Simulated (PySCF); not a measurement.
# C3H6B2O: core binding energies at several levels of theory, part 2 of 4

PySCF 2.14.0. Atoms count from 0. The steps go on from the part before.

**5. Core holes by ΔSCF: PBE0, X2C**

The job: settings as JSON, then the geometry in Å.

```
{"job": {"kind": "xps", "xc": "PBE0"}, "charge": 0, "multiplicity": 1}
B      3.108940     0.469836     0.597054
O      2.095686    -0.047141    -0.094645
B      1.055899    -0.564348    -0.766958
C     -0.370571    -0.321493    -0.292220
C     -1.527260    -0.150445     0.057082
C     -2.899806     0.060066     0.473283
H      3.511163     1.574165     0.306272
H      3.593967    -0.185616     1.492289
H      1.293532    -1.222559    -1.753941
H     -3.487240    -0.866953     0.382956
H     -3.380268     0.822083    -0.160846
H     -2.955703     0.404845     1.517414
```

Level: delta-SCF UKS PBE0, pcX-2 on the ionised atom, pcseg-1 elsewhere, spin-free X2C.

What it wrote:

```text
ground state, core basis on atom 0 (B), 145 functions
  cycle   1  E = -242.56801006  |g| = 5.75e-01
  cycle   2  E = -242.43412838  |g| = 9.98e-01
  cycle   3  E = -242.63333443  |g| = 1.41e-01
  cycle   4  E = -242.63768192  |g| = 6.43e-02
  cycle   5  E = -242.63854253  |g| = 3.04e-02
  cycle   6  E = -242.63876865  |g| = 2.17e-03
  cycle   7  E = -242.63876986  |g| = 7.07e-04
  cycle   8  E = -242.63877076  |g| = 1.44e-04
  E(ground) = -242.63888308 Eh
hole in B 1s of atom 0
  cycle   1  E = -235.00593764  |g| = 1.16e+00
  cycle   2  E = -233.41166690  |g| = 1.67e+00
  cycle   3  E = -235.14502141  |g| = 6.36e-01
  cycle   4  E = -235.36741668  |g| = 2.74e-01
  cycle   5  E = -235.38798176  |g| = 2.22e-01
  cycle   6  E = -235.40868880  |g| = 5.34e-02
  cycle   7  E = -235.40999410  |g| = 2.89e-02
  cycle   8  E = -235.41042672  |g| = 1.15e-02
  cycle   9  E = -235.41055877  |g| = 5.29e-03
  cycle  10  E = -235.41063105  |g| = 3.05e-03
  cycle  11  E = -235.41068920  |g| = 8.75e-04
  cycle  12  E = -235.41069193  |g| = 1.71e-04
  E(ion) = -235.41081988 Eh   <S^2> = 0.8102   hole on atom = 1.000   binding energy = 196.686 eV
ground state, core basis on atom 1 (O), 145 functions
  cycle   1  E = -242.67204520  |g| = 9.21e-02
  cycle   2  E = -242.67172606  |g| = 5.25e-02
  cycle   3  E = -242.67172611  |g| = 5.25e-02
  cycle   4  E = -242.67221097  |g| = 7.53e-03
  cycle   5  E = -242.67222565  |g| = 9.63e-04
  cycle   6  E = -242.67222514  |g| = 9.95e-05
  E(ground) = -242.67256779 Eh
hole in O 1s of atom 1
  cycle   1  E = -222.05736729  |g| = 2.24e+00
  cycle   2  E = -221.72923557  |g| = 2.08e+00
  cycle   3  E = -222.76967764  |g| = 4.84e-01
  cycle   4  E = -222.75014143  |g| = 4.84e-01
  cycle   5  E = -222.88682937  |g| = 6.06e-02
  cycle   6  E = -222.88835604  |g| = 2.43e-02
  cycle   7  E = -222.88868943  |g| = 2.73e-03
  cycle   8  E = -222.88869337  |g| = 9.53e-04
  cycle   9  E = -222.88869338  |g| = 3.18e-04
  E(ion) = -222.88902693 Eh   <S^2> = 0.7577   hole on atom = 1.000   binding energy = 538.338 eV
ground state, core basis on atom 2 (B), 145 functions
  cycle   1  E = -242.63830325  |g| = 8.60e-02
  cycle   2  E = -242.63652879  |g| = 1.23e-01
  cycle   3  E = -242.63923702  |g| = 1.26e-02
  cycle   4  E = -242.63926516  |g| = 3.33e-03
  cycle   5  E = -242.63926774  |g| = 8.01e-04
  cycle   6  E = -242.63926808  |g| = 3.05e-04
  E(ground) = -242.63939827 Eh
hole in B 1s of atom 2
  cycle   1  E = -234.99708140  |g| = 1.17e+00
  cycle   2  E = -233.94959687  |g| = 1.67e+00
  cycle   3  E = -235.26452100  |g| = 5.05e-01
  cycle   4  E = -235.35578983  |g| = 3.28e-01
  cycle   5  E = -235.40869229  |g| = 1.05e-01
  cycle   6  E = -235.41400392  |g| = 3.40e-02
  cycle   7  E = -235.41449094  |g| = 1.17e-02
  cycle   8  E = -235.41458217  |g| = 3.16e-03
  cycle   9  E = -235.41461444  |g| = 1.66e-03
  cycle  10  E = -235.41462806  |g| = 9.91e-04
  cycle  11  E = -235.41462927  |g| = 3.24e-04
  E(ion) = -235.41476930 Eh   <S^2> = 0.7885   hole on atom = 1.000   binding energy = 196.592 eV
ground state, core basis on atom 3 (C), 145 functions
  cycle   1  E = -242.64707076  |g| = 6.02e-02
  cycle   2  E = -242.64693913  |g| = 3.06e-02
  cycle   3  E = -242.64680711  |g| = 3.84e-02
  cycle   4  E = -242.64714782  |g| = 6.77e-03
  cycle   5  E = -242.64716055  |g| = 1.23e-03
  cycle   6  E = -242.64715980  |g| = 1.15e-04
  E(ground) = -242.64721454 Eh
hole in C 1s of atom 3
  cycle   1  E = -231.44291544  |g| = 1.52e+00
  cycle   2  E = -230.66287502  |g| = 1.84e+00
  cycle   3  E = -231.85653611  |g| = 5.82e-01
  cycle   4  E = -231.97260932  |g| = 2.78e-01
  cycle   5  E = -232.01007854  |g| = 5.02e-02
  cycle   6  E = -232.01153181  |g| = 1.75e-02
  cycle   7  E = -232.01171321  |g| = 7.70e-03
  cycle   8  E = -232.01179060  |g| = 5.11e-03
  cycle   9  E = -232.01185045  |g| = 2.33e-03
  cycle  10  E = -232.01187498  |g| = 5.67e-04
  cycle  11  E = -232.01187551  |g| = 1.98e-04
  E(ion) = -232.01192542 Eh   <S^2> = 0.7937   hole on atom = 1.000   binding energy = 289.401 eV
ground state, core basis on atom 4 (C), 145 functions
  cycle   1  E = -242.64759996  |g| = 6.29e-02
  cycle   2  E = -242.64694715  |g| = 5.67e-02
  cycle   3  E = -242.64722927  |g| = 4.55e-02
  cycle   4  E = -242.64775752  |g| = 1.68e-03
  cycle   5  E = -242.64775890  |g| = 3.51e-04
  E(ground) = -242.64777384 Eh
hole in C 1s of atom 4
  cycle   1  E = -231.40789338  |g| = 1.52e+00
  cycle   2  E = -229.85751142  |g| = 2.09e+00
  cycle   3  E = -231.84666213  |g| = 4.78e-01
  cycle   4  E = -231.93843658  |g| = 3.21e-01
  cycle   5  E = -231.97472008  |g| = 1.18e-01
  cycle   6  E = -231.98036696  |g| = 1.91e-02
  cycle   7  E = -231.98057416  |g| = 1.62e-02
  cycle   8  E = -231.98076574  |g| = 6.14e-03
  cycle   9  E = -231.98086129  |g| = 3.73e-03
  cycle  10  E = -231.98092621  |g| = 1.88e-03
  cycle  11  E = -231.98093425  |g| = 3.69e-04
  E(ion) = -231.98096596 Eh   <S^2> = 0.8113   hole on atom = 1.000   binding energy = 290.259 eV
ground state, core basis on atom 5 (C), 145 functions
  cycle   1  E = -242.64264854  |g| = 5.83e-02
  cycle   2  E = -242.64260076  |g| = 1.95e-02
  cycle   3  E = -242.64246903  |g| = 2.97e-02
  cycle   4  E = -242.64268427  |g| = 5.94e-03
  cycle   5  E = -242.64269313  |g| = 1.79e-04
  E(ground) = -242.64277639 Eh
hole in C 1s of atom 5
  cycle   1  E = -231.38952011  |g| = 1.51e+00
  cycle   2  E = -231.00868851  |g| = 1.58e+00
  cycle   3  E = -231.80670926  |g| = 5.11e-01
  cycle   4  E = -231.86147323  |g| = 3.83e-01
  cycle   5  E = -231.93557089  |g| = 3.27e-02
  cycle   6  E = -231.93605530  |g| = 1.13e-02
  cycle   7  E = -231.93613413  |g| = 2.10e-03
  cycle   8  E = -231.93613874  |g| = 2.01e-03
  cycle   9  E = -231.93614045  |g| = 7.18e-04
  cycle  10  E = -231.93614134  |g| = 2.23e-04
  E(ion) = -231.93620299 Eh   <S^2> = 0.7623   hole on atom = 1.000   binding energy = 291.341 eV
```

Wall time 32 s (1 thread of Arm Neoverse V2, shared host); peak memory 0.54 GiB.

Binding energies by hole, beside the orbital energy of the ground state; the difference holds orbital relaxation and, for a density functional, its self-interaction error:

| hole | stands for | environment | ΔSCF (eV) | −ε (eV) | ⟨S²⟩ |
| --- | --- | --- | --- | --- | --- |
| B1s on B0 | B0 | boron bonded to O, 2 H | 196.69 | 185.6 | 0.810 |
| O1s on O1 | O1 | oxygen bonded to 2 B | 538.34 | 524.1 | 0.758 |
| B1s on B2 | B2 | boron bonded to C, O, H | 196.59 | 185.9 | 0.789 |
| C1s on C3 | C3 | alkyne carbon | 289.40 | 277.9 | 0.794 |
| C1s on C4 | C4 | alkyne carbon | 290.26 | 278.9 | 0.811 |
| C1s on C5 | C5 | propargylic methyl carbon | 291.34 | 279.2 | 0.762 |

**6. X-ray photoelectron lines: PBE, X2C**

The job, as its differences from that of step 5:

```diff
@@ -1,2 +1,2 @@
-{"job": {"kind": "xps", "xc": "PBE0"}, "charge": 0, "multiplicity": 1}
+{"job": {"kind": "xps", "xc": "PBE"}, "charge": 0, "multiplicity": 1}
 B      3.108940     0.469836     0.597054
```

Level: delta-SCF UKS PBE, pcX-2 on the ionised atom, pcseg-1 elsewhere, spin-free X2C.

What it wrote:

```text
ground state, core basis on atom 0 (B), 145 functions
  cycle   1  E = -242.50889614  |g| = 6.94e-01
  cycle   2  E = -241.97870687  |g| = 1.70e+00
  cycle   3  E = -242.58279781  |g| = 3.56e-01
  cycle   4  E = -242.61218944  |g| = 1.49e-01
  cycle   5  E = -242.61552767  |g| = 1.05e-01
  cycle   6  E = -242.61825891  |g| = 1.19e-02
  cycle   7  E = -242.61829722  |g| = 4.07e-03
  cycle   8  E = -242.61830099  |g| = 9.52e-04
  cycle   9  E = -242.61830229  |g| = 1.94e-04
  E(ground) = -242.61844964 Eh
hole in B 1s of atom 0
  cycle   1  E = -234.99777384  |g| = 1.16e+00
  cycle   2  E = -231.47553188  |g| = 2.41e+00
  cycle   3  E = -234.94822010  |g| = 9.14e-01
  cycle   4  E = -235.27694523  |g| = 5.49e-01
  cycle   5  E = -235.02862004  |g| = 6.44e-01
  cycle   6  E = -235.39463049  |g| = 1.58e-01
  cycle   7  E = -235.37918184  |g| = 1.90e-01
  cycle   8  E = -235.40910098  |g| = 6.01e-02
  cycle   9  E = -235.41162747  |g| = 2.75e-02
  cycle  10  E = -235.37657162  |g| = 1.94e-01
  cycle  11  E = -235.40729012  |g| = 6.89e-02
  cycle  12  E = -235.41199929  |g| = 5.01e-03
  cycle  13  E = -235.41201514  |g| = 2.89e-03
  cycle  14  E = -235.41202258  |g| = 1.68e-03
  cycle  15  E = -235.41202460  |g| = 3.81e-04
  E(ion) = -235.41218526 Eh   <S^2> = 0.8551   hole on atom = 1.000   binding energy = 196.092 eV
ground state, core basis on atom 1 (O), 145 functions
  cycle   1  E = -242.65016377  |g| = 1.17e-01
  cycle   2  E = -242.64832590  |g| = 1.07e-01
  cycle   3  E = -242.64834832  |g| = 1.05e-01
  cycle   4  E = -242.65022730  |g| = 3.30e-02
  cycle   5  E = -242.65050805  |g| = 3.44e-03
  cycle   6  E = -242.65051247  |g| = 6.13e-04
  cycle   7  E = -242.65051157  |g| = 1.98e-04
  E(ground) = -242.65095240 Eh
hole in O 1s of atom 1
  cycle   1  E = -222.03985343  |g| = 2.26e+00
  cycle   2  E = -219.93757488  |g| = 2.80e+00
  cycle   3  E = -220.94270816  |g| = 1.53e+00
  cycle   4  E = -221.24945437  |g| = 1.03e+00
  cycle   5  E = -222.67144114  |g| = 5.29e-01
  cycle   6  E = -222.71456733  |g| = 5.02e-01
  cycle   7  E = -222.83447867  |g| = 2.26e-01
  cycle   8  E = -222.86791818  |g| = 1.01e-01
  cycle   9  E = -222.87412932  |g| = 3.20e-02
  cycle  10  E = -222.87467991  |g| = 8.90e-03
  cycle  11  E = -222.87471739  |g| = 3.08e-03
  cycle  12  E = -222.87472310  |g| = 8.89e-04
  cycle  13  E = -222.87472345  |g| = 3.50e-04
  E(ion) = -222.87515327 Eh   <S^2> = 0.7563   hole on atom = 1.000   binding energy = 538.127 eV
ground state, core basis on atom 2 (B), 145 functions
  cycle   1  E = -242.61742986  |g| = 1.02e-01
  cycle   2  E = -242.61122754  |g| = 2.01e-01
  cycle   3  E = -242.61864342  |g| = 2.43e-02
  cycle   4  E = -242.61873044  |g| = 1.11e-02
  cycle   5  E = -242.61875928  |g| = 5.76e-03
  cycle   6  E = -242.61876835  |g| = 8.87e-04
  cycle   7  E = -242.61876755  |g| = 1.32e-04
  E(ground) = -242.61893801 Eh
hole in B 1s of atom 2
  cycle   1  E = -234.99185533  |g| = 1.18e+00
  cycle   2  E = -232.79008358  |g| = 2.17e+00
  cycle   3  E = -235.12952739  |g| = 7.06e-01
  cycle   4  E = -235.24004469  |g| = 5.56e-01
  cycle   5  E = -235.30372590  |g| = 4.03e-01
  cycle   6  E = -235.41362983  |g| = 9.14e-02
  cycle   7  E = -235.41693612  |g| = 5.63e-02
  cycle   8  E = -235.41820208  |g| = 1.65e-02
  cycle   9  E = -235.41839707  |g| = 3.14e-03
  cycle  10  E = -235.41840273  |g| = 8.67e-04
  cycle  11  E = -235.41840311  |g| = 5.01e-04
  cycle  12  E = -235.41840364  |g| = 2.27e-04
  E(ion) = -235.41858083 Eh   <S^2> = 0.7838   hole on atom = 1.000   binding energy = 195.932 eV
ground state, core basis on atom 3 (C), 145 functions
  cycle   1  E = -242.62620471  |g| = 7.59e-02
  cycle   2  E = -242.62517318  |g| = 6.91e-02
  cycle   3  E = -242.62443557  |g| = 8.68e-02
  cycle   4  E = -242.62624635  |g| = 2.30e-02
  cycle   5  E = -242.62637315  |g| = 4.09e-03
  cycle   6  E = -242.62637660  |g| = 4.81e-04
  E(ground) = -242.62645364 Eh
hole in C 1s of atom 3
  cycle   1  E = -231.43451611  |g| = 1.53e+00
  cycle   2  E = -228.96642618  |g| = 2.44e+00
  cycle   3  E = -231.79662505  |g| = 5.46e-01
  cycle   4  E = -231.82580312  |g| = 6.07e-01
  cycle   5  E = -231.97920135  |g| = 2.41e-01
  cycle   6  E = -232.00411492  |g| = 6.60e-02
  cycle   7  E = -232.00627971  |g| = 1.31e-02
  cycle   8  E = -232.00638646  |g| = 2.33e-03
  cycle   9  E = -232.00639305  |g| = 1.12e-03
  cycle  10  E = -232.00639605  |g| = 7.35e-04
  cycle  11  E = -232.00639655  |g| = 2.97e-04
  E(ion) = -232.00646274 Eh   <S^2> = 0.7769   hole on atom = 1.000   binding energy = 288.985 eV
ground state, core basis on atom 4 (C), 145 functions
  cycle   1  E = -242.62659060  |g| = 7.89e-02
  cycle   2  E = -242.62378013  |g| = 1.08e-01
  cycle   3  E = -242.62501379  |g| = 8.33e-02
  cycle   4  E = -242.62683750  |g| = 7.42e-03
  cycle   5  E = -242.62685357  |g| = 1.40e-03
  cycle   6  E = -242.62685343  |g| = 6.23e-04
  cycle   7  E = -242.62685294  |g| = 1.42e-04
  E(ground) = -242.62687323 Eh
hole in C 1s of atom 4
  cycle   1  E = -231.40221184  |g| = 1.53e+00
  cycle   2  E = -228.20200066  |g| = 2.65e+00
  cycle   3  E = -231.75068855  |g| = 5.73e-01
  cycle   4  E = -231.66797502  |g| = 7.88e-01
  cycle   5  E = -231.94957446  |g| = 2.46e-01
  cycle   6  E = -231.97729143  |g| = 3.47e-02
  cycle   7  E = -231.97777531  |g| = 1.71e-02
  cycle   8  E = -231.97792404  |g| = 3.24e-03
  cycle   9  E = -231.97793132  |g| = 1.81e-03
  cycle  10  E = -231.97793631  |g| = 1.35e-03
  cycle  11  E = -231.97793750  |g| = 9.67e-04
  cycle  12  E = -231.97793784  |g| = 2.50e-04
  E(ion) = -231.97797653 Eh   <S^2> = 0.7848   hole on atom = 1.000   binding energy = 289.771 eV
ground state, core basis on atom 5 (C), 145 functions
  cycle   1  E = -242.62208828  |g| = 7.24e-02
  cycle   2  E = -242.62196671  |g| = 2.64e-02
  cycle   3  E = -242.62129425  |g| = 5.67e-02
  cycle   4  E = -242.62207641  |g| = 1.52e-02
  cycle   5  E = -242.62213721  |g| = 5.02e-04
  cycle   6  E = -242.62213587  |g| = 2.99e-04
  E(ground) = -242.62224636 Eh
hole in C 1s of atom 5
  cycle   1  E = -231.38078354  |g| = 1.52e+00
  cycle   2  E = -226.60381479  |g| = 3.08e+00
  cycle   3  E = -231.22023853  |g| = 1.00e+00
  cycle   4  E = -231.42898922  |g| = 9.91e-01
  cycle   5  E = -231.89787769  |g| = 2.10e-01
  cycle   6  E = -231.91288510  |g| = 1.79e-01
  cycle   7  E = -231.92911039  |g| = 5.61e-02
  cycle   8  E = -231.93014977  |g| = 2.23e-02
  cycle   9  E = -231.93039616  |g| = 2.93e-03
  cycle  10  E = -231.93040094  |g| = 1.18e-03
  cycle  11  E = -231.93040200  |g| = 3.67e-04
  E(ion) = -231.93048047 Eh   <S^2> = 0.7599   hole on atom = 1.000   binding energy = 290.938 eV
```

Run time: 18 s. Hardware: 1 thread of Arm Neoverse V2, shared host; peak memory 0.54 GiB.

Binding energies by hole, beside the orbital energy of the ground state; the difference holds orbital relaxation and, for a density functional, its self-interaction error:

| hole | stands for | environment | ΔSCF (eV) | −ε (eV) | ⟨S²⟩ |
| --- | --- | --- | --- | --- | --- |
| B1s on B0 | B0 | boron bonded to O, 2 H | 196.09 (doubtful) | 178.0 | 0.855 |
| O1s on O1 | O1 | oxygen bonded to 2 B | 538.13 | 511.8 | 0.756 |
| B1s on B2 | B2 | boron bonded to C, O, H | 195.93 | 178.2 | 0.784 |
| C1s on C3 | C3 | alkyne carbon | 288.98 | 268.6 | 0.777 |
| C1s on C4 | C4 | alkyne carbon | 289.77 | 269.5 | 0.785 |
| C1s on C5 | C5 | propargylic methyl carbon | 290.94 | 270.0 | 0.760 |

Doubtful: the ion did not converge, its hole moved, or its ⟨S²⟩ is well above 0.75.

**7. Core-electron binding energies: HF, X2C**

The job, as its differences from that of step 6:

```diff
@@ -1,2 +1,2 @@
-{"job": {"kind": "xps", "xc": "PBE"}, "charge": 0, "multiplicity": 1}
+{"job": {"kind": "xps", "xc": "HF"}, "charge": 0, "multiplicity": 1}
 B      3.108940     0.469836     0.597054
```

With the program's defaults for keys left out, this is: delta-SCF UKS HF, pcX-2 on the ionised atom, pcseg-1 elsewhere, spin-free X2C.

What it wrote:

```text
ground state, core basis on atom 0 (B), 145 functions
  cycle   1  E = -241.31990285  |g| = 5.58e-01
  cycle   2  E = -241.39804377  |g| = 3.05e-01
  cycle   3  E = -241.41687378  |g| = 8.71e-02
  cycle   4  E = -241.41917873  |g| = 2.27e-02
  cycle   5  E = -241.41931452  |g| = 6.32e-03
  cycle   6  E = -241.41933066  |g| = 2.38e-03
  cycle   7  E = -241.41933423  |g| = 9.78e-04
  cycle   8  E = -241.41933555  |g| = 4.66e-04
  E(ground) = -241.41933555 Eh
hole in B 1s of atom 0
  cycle   1  E = -233.77799179  |g| = 1.14e+00
  cycle   2  E = -234.08338547  |g| = 4.26e-01
  cycle   3  E = -234.15295302  |g| = 1.41e-01
  cycle   4  E = -234.16075535  |g| = 4.61e-02
  cycle   5  E = -234.16190801  |g| = 1.58e-02
  cycle   6  E = -234.16237260  |g| = 1.18e-02
  cycle   7  E = -234.16274692  |g| = 9.53e-03
  cycle   8  E = -234.16313528  |g| = 7.64e-03
  cycle   9  E = -234.16357268  |g| = 6.26e-03
  cycle  10  E = -234.16402654  |g| = 4.38e-03
  cycle  11  E = -234.16425639  |g| = 2.66e-03
  cycle  12  E = -234.16427891  |g| = 1.22e-03
  cycle  13  E = -234.16428891  |g| = 5.04e-04
  cycle  14  E = -234.16429026  |g| = 3.97e-04
  E(ion) = -234.16429026 Eh   <S^2> = 0.9138   hole on atom = 1.000   binding energy = 197.420 eV
ground state, core basis on atom 1 (O), 145 functions
  cycle   1  E = -241.45642695  |g| = 3.66e-02
  cycle   2  E = -241.45655394  |g| = 7.89e-03
  cycle   3  E = -241.45656321  |g| = 5.14e-03
  cycle   4  E = -241.45656761  |g| = 4.96e-04
  E(ground) = -241.45656761 Eh
hole in O 1s of atom 1
  cycle   1  E = -220.86041936  |g| = 2.21e+00
  cycle   2  E = -221.40634389  |g| = 1.13e+00
  cycle   3  E = -221.67667100  |g| = 9.94e-02
  cycle   4  E = -221.67973238  |g| = 3.13e-02
  cycle   5  E = -221.68022053  |g| = 1.51e-02
  cycle   6  E = -221.68041480  |g| = 4.95e-03
  cycle   7  E = -221.68044235  |g| = 1.65e-03
  cycle   8  E = -221.68044601  |g| = 7.54e-04
  cycle   9  E = -221.68044762  |g| = 5.14e-04
  cycle  10  E = -221.68044877  |g| = 4.57e-04
  E(ion) = -221.68044877 Eh   <S^2> = 0.7663   hole on atom = 1.000   binding energy = 538.136 eV
ground state, core basis on atom 2 (B), 145 functions
  cycle   1  E = -241.41903878  |g| = 4.90e-02
  cycle   2  E = -241.41927325  |g| = 3.16e-02
  cycle   3  E = -241.41944331  |g| = 2.44e-03
  cycle   4  E = -241.41944503  |g| = 4.38e-04
  E(ground) = -241.41944503 Eh
hole in B 1s of atom 2
  cycle   1  E = -233.76323571  |g| = 1.15e+00
  cycle   2  E = -233.99132492  |g| = 5.91e-01
  cycle   3  E = -234.13833286  |g| = 1.95e-01
  cycle   4  E = -234.15655406  |g| = 4.84e-02
  cycle   5  E = -234.15798697  |g| = 1.64e-02
  cycle   6  E = -234.15841526  |g| = 9.93e-03
  cycle   7  E = -234.15867054  |g| = 6.33e-03
  cycle   8  E = -234.15882023  |g| = 4.20e-03
  cycle   9  E = -234.15890657  |g| = 2.88e-03
  cycle  10  E = -234.15895146  |g| = 1.62e-03
  cycle  11  E = -234.15896790  |g| = 7.44e-04
  cycle  12  E = -234.15897048  |g| = 4.21e-04
  E(ion) = -234.15897048 Eh   <S^2> = 0.8066   hole on atom = 1.000   binding energy = 197.568 eV
ground state, core basis on atom 3 (C), 145 functions
  cycle   1  E = -241.42746638  |g| = 3.05e-02
  cycle   2  E = -241.42757709  |g| = 6.12e-03
  cycle   3  E = -241.42758386  |g| = 4.09e-03
  cycle   4  E = -241.42758748  |g| = 5.55e-04
  cycle   5  E = -241.42758761  |g| = 2.64e-04
  E(ground) = -241.42758761 Eh
hole in C 1s of atom 3
  cycle   1  E = -230.21700114  |g| = 1.49e+00
  cycle   2  E = -230.46328553  |g| = 9.48e-01
  cycle   3  E = -230.76265391  |g| = 2.10e-01
  cycle   4  E = -230.78139358  |g| = 5.34e-02
  cycle   5  E = -230.78350143  |g| = 2.48e-02
  cycle   6  E = -230.78537207  |g| = 2.17e-02
  cycle   7  E = -230.78837958  |g| = 1.79e-02
  cycle   8  E = -230.79172309  |g| = 1.12e-02
  cycle   9  E = -230.79202596  |g| = 2.88e-03
  cycle  10  E = -230.79203072  |g| = 1.54e-03
  cycle  11  E = -230.79203653  |g| = 5.66e-04
  cycle  12  E = -230.79203698  |g| = 3.22e-04
  E(ion) = -230.79203698 Eh   <S^2> = 1.0999   hole on atom = 1.000   binding energy = 289.408 eV
ground state, core basis on atom 4 (C), 145 functions
  cycle   1  E = -241.42845082  |g| = 2.76e-02
  cycle   2  E = -241.42852143  |g| = 1.04e-02
  cycle   3  E = -241.42854127  |g| = 5.77e-03
  cycle   4  E = -241.42854912  |g| = 3.16e-04
  E(ground) = -241.42854912 Eh
hole in C 1s of atom 4
  cycle   1  E = -230.17546862  |g| = 1.49e+00
  cycle   2  E = -230.37467480  |g| = 1.02e+00
  cycle   3  E = -230.72141348  |g| = 2.29e-01
  cycle   4  E = -230.74433661  |g| = 5.88e-02
  cycle   5  E = -230.74705839  |g| = 2.93e-02
  cycle   6  E = -230.74934385  |g| = 2.74e-02
  cycle   7  E = -230.75212216  |g| = 2.60e-02
  cycle   8  E = -230.75797421  |g| = 2.17e-02
  cycle   9  E = -230.76064904  |g| = 2.46e-02
  cycle  10  E = -230.76156067  |g| = 1.18e-02
  cycle  11  E = -230.76231635  |g| = 9.41e-04
  cycle  12  E = -230.76231982  |g| = 3.52e-04
  E(ion) = -230.76231982 Eh   <S^2> = 1.3015   hole on atom = 1.000   binding energy = 290.243 eV
ground state, core basis on atom 5 (C), 145 functions
  cycle   1  E = -241.42243117  |g| = 2.41e-02
  cycle   2  E = -241.42248190  |g| = 4.89e-03
  cycle   3  E = -241.42248674  |g| = 3.15e-03
  cycle   4  E = -241.42248903  |g| = 5.62e-04
  cycle   5  E = -241.42248915  |g| = 2.43e-04
  E(ground) = -241.42248915 Eh
hole in C 1s of atom 5
  cycle   1  E = -230.15679028  |g| = 1.49e+00
  cycle   2  E = -230.51238226  |g| = 7.34e-01
  cycle   3  E = -230.69032681  |g| = 1.41e-01
  cycle   4  E = -230.69805122  |g| = 6.07e-02
  cycle   5  E = -230.69994565  |g| = 1.66e-02
  cycle   6  E = -230.70040003  |g| = 9.84e-03
  cycle   7  E = -230.70064897  |g| = 4.30e-03
  cycle   8  E = -230.70070876  |g| = 2.83e-03
  cycle   9  E = -230.70073987  |g| = 2.66e-03
  cycle  10  E = -230.70077248  |g| = 2.57e-03
  cycle  11  E = -230.70086414  |g| = 2.29e-03
  cycle  12  E = -230.70108818  |g| = 1.21e-03
  cycle  13  E = -230.70111866  |g| = 5.59e-04
  cycle  14  E = -230.70112216  |g| = 3.05e-04
  E(ion) = -230.70112216 Eh   <S^2> = 0.8409   hole on atom = 1.000   binding energy = 291.743 eV
```

It took 19 s on 1 thread of Arm Neoverse V2, shared host; peak memory 0.54 GiB.

The holes in one table. −ε is the ground-state orbital energy:

| hole | stands for | environment | ΔSCF (eV) | −ε (eV) | ⟨S²⟩ |
| --- | --- | --- | --- | --- | --- |
| B1s on B0 | B0 | boron bonded to O, 2 H | 197.42 (doubtful) | 207.9 | 0.914 |
| O1s on O1 | O1 | oxygen bonded to 2 B | 538.14 | 560.4 | 0.766 |
| B1s on B2 | B2 | boron bonded to C, O, H | 197.57 | 208.3 | 0.807 |
| C1s on C3 | C3 | alkyne carbon | 289.41 (doubtful) | 305.1 | 1.100 |
| C1s on C4 | C4 | alkyne carbon | 290.24 (doubtful) | 306.2 | 1.302 |
| C1s on C5 | C5 | propargylic methyl carbon | 291.74 | 306.5 | 0.841 |

Doubtful: the ion did not converge, its hole moved, or its ⟨S²⟩ is well above 0.75.

(Continued in part 3 of 4.)
